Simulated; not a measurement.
# CH5AsB: single point in a Gaussian basis in Python

The task is a single point in a Gaussian basis, for CH5AsB. SMILES: CB[AsH].

Program: an electronic-structure code through its Python package. Level of theory: BHLYP/def2-TZVP. These are calculated values, not measurements.

## 1. The system

Bond lengths: C1–B2 1.586 Å, B2–As3 2.039 Å, C1–H4 1.110 Å, C1–H5 1.109 Å, C1–H6 1.109 Å, B2–H7 1.181 Å, As3–H8 1.564 Å. Angles: C1–B2–As3 120.0°, C1–B2–H7 120.2°, As3–B2–H7 119.8°, B2–C1–H4 109.7°, B2–C1–H5 109.5°, B2–C1–H6 109.5°, H4–C1–H5 109.4°, H4–C1–H6 109.4°, H5–C1–H6 109.5°, B2–As3–H8 92.0°.

No structure file is read: the coordinates are typed or built in the script.

## 2. Script

Contents of run_energy.py:

```python
import dft as az
from ase import Atoms
import numpy as np

BASIS_SET = "def2-TZVP"

atoms = Atoms(["C", "B", "As", "H", "H", "H", "H", "H"], positions=[
    (-1.0978, -0.1895, -0.0836),
    (0.3109, 0.4813, 0.1992),
    (1.9086, 0.0383, -0.9879),
    (-1.8381, 0.1688, 0.6612),
    (-1.0042, -1.2924, -0.0082),
    (-1.4398, 0.0834, -1.1031),
    (0.4393, 1.2358, 1.0993),
    (2.7211, -0.5256, 0.2232),
])
mol = az.Crystal.molecule_from_ase(atoms)

calc = (
    mol.calculation()
    .basis(gaussian=BASIS_SET)
    .functional(az.LibraryFunctional("BHLYP"))
    .spin("collinear", total=1)
    .forces()
)
res = calc.run()
rep = res.report

print(f"E = {rep['free_energy_ev']:.6f} eV = {rep['free_energy_ev'] / 27.211386246:.7f} Ha")
print("converged:", rep["converged"], " doubts:", rep["published_state_doubts"] or "none")

field = rep["mean_field"]
print("<S^2> =", round(abs(field["state"]["spin_squared"]), 4), " all-electron relativity setting:", field["relativity"])
print("passes:", field["passes"])
if "symmetry" in field:
    print("occupied orbitals by irrep:", field["symmetry"]["occupied"])

symbols = [site.symbol for site in mol.cartesian_sites]
forces = np.array(rep["forces_ev_ang"])
print("largest force", round(float(np.linalg.norm(forces, axis=1).max()), 4), "eV/A, rms", round(float(np.sqrt((forces ** 2).mean())), 4))

charges = rep["charge_distribution"]
print("dipole moment", round(4.803205 * float(np.linalg.norm(charges["dipole_moment_e_ang"])), 3), "D")
print("Mulliken:", [(s, round(q, 3)) for s, q in zip(symbols, charges["mulliken_charges_e"])])
```

## 3. Launch

Started as:

```bash
python run_energy.py
```

Standard output:

```text
E = -62634.197493 eV = -2301.7643029 Ha
converged: True  doubts: none
<S^2> = 0.755  all-electron relativity setting: none
passes: {'evaluations': 17, 'products': 18}
occupied orbitals by irrep: [{'A': 25}, {'A': 24}]
largest force 0.8977 eV/A, rms 0.4207
dipole moment 1.054 D
Mulliken: [('C', -0.382), ('B', 0.05), ('As', -0.096), ('H', 0.122), ('H', 0.131), ('H', 0.13), ('H', 0.017), ('H', 0.027)]
```

Wall time 10 s (1 thread of Arm Neoverse V1, shared host); peak memory 0.42 GiB.

Lines on the test bed's own set-up are left out of the output.

## 4. The run's own record

The report of the run holds:

```tsv
item	value
SCF cycles in all	21
orbitals	140
total energy (eV)	-62634.19749
```

## 5. The same input on the command line

Run from a file, the same calculation prints its log.

Contents of input.yaml:

```yaml
crystal:
  periodic: [false, false, false]
  atoms:
    - { symbol: C, position_ang: [-1.0978, -0.1895, -0.0836] }
    - { symbol: B, position_ang: [0.3109, 0.4813, 0.1992] }
    - { symbol: As, position_ang: [1.9086, 0.0383, -0.9879] }
    - { symbol: H, position_ang: [-1.8381, 0.1688, 0.6612] }
    - { symbol: H, position_ang: [-1.0042, -1.2924, -0.0082] }
    - { symbol: H, position_ang: [-1.4398, 0.0834, -1.1031] }
    - { symbol: H, position_ang: [0.4393, 1.2358, 1.0993] }
    - { symbol: H, position_ang: [2.7211, -0.5256, 0.2232] }
basis:
  gaussian: { orbitals: def2-TZVP }
hamiltonian:
  xc: { name: BHLYP }
magnetization:
  spin_polarized: true
  initial_magnetization: 1.0
output:
  forces: true
```

Started as:

```bash
dft run input.yaml --threads 1 --pin off --max-ram 4096MiB --backend cpu --events-out ev --progress --plain --runs-dir out
```

Standard output (excerpt; [...] marks lines left out):

```text
Warning: RAYON_NUM_THREADS=1 ignored (pool sized by the plan → 1); use --threads N
[...]
Functional definition: BHLYP
[...]
1108 factors; their error is unknown
[...]
mean field -62634.19732367 eV, -2301.7642966612 hartree, gradient 7.0e-5 eV, S^2 0.755020; 0 other end points of the search recorded, 0 dependent functions left out
[...]
reference -62634.19749344 eV, -2301.7643029000 hartree; 25, 24 occupied and 115, 116 virtual orbitals, 1108 factors
Total energy: -62634.19749344 eV, -2301.7643029000 hartree
Atom 0 at    -1.097800    -0.189500    -0.083600 Å, force     0.045324     0.466999     0.475351 eV/Å
Atom 1 at     0.310900     0.481300     0.199200 Å, force    -0.436655    -0.614957    -0.281069 eV/Å
Atom 2 at     1.908600     0.038300    -0.987900 Å, force     0.353998    -0.203873     0.606806 eV/Å
Atom 3 at    -1.838100     0.168800     0.661200 Å, force     0.349040    -0.435503    -0.703122 eV/Å
Atom 4 at    -1.004200    -1.292400    -0.008200 Å, force    -0.191284     0.737026    -0.233792 eV/Å
Atom 5 at    -1.439800     0.083400    -1.103100 Å, force     0.146649    -0.395171     0.637029 eV/Å
Atom 6 at     0.439300     1.235800     1.099300 Å, force     0.122586     0.122313     0.051361 eV/Å
Atom 7 at     2.721100    -0.525600     0.223200 Å, force    -0.389658     0.323167    -0.552565 eV/Å
Dipole moment:    -0.196522    -0.021246     0.095369 e Å
```

Run time: 9.9 s. Hardware: 1 thread of Arm Neoverse V1, shared host; peak memory 0.34 GiB.

Script and command line differ by 0.000 meV in the energy.

## 6. Outcome

```
                           quantity           value
                       total energy  -62634.1975 eV
                      largest force      0.898 eV/Å
                      dipole moment          1.05 D
<S²> of the mean field (pure state)    0.755 (0.75)
```

**Reading.** Forces reach 0.90 eV/Å, so the atoms aren't at rest. Caveats:
- The geometry is a force-field or estimated start, not a minimum of this method, and the basis set is short of its limit.
- The species is open-shell (spin multiplicity 2).
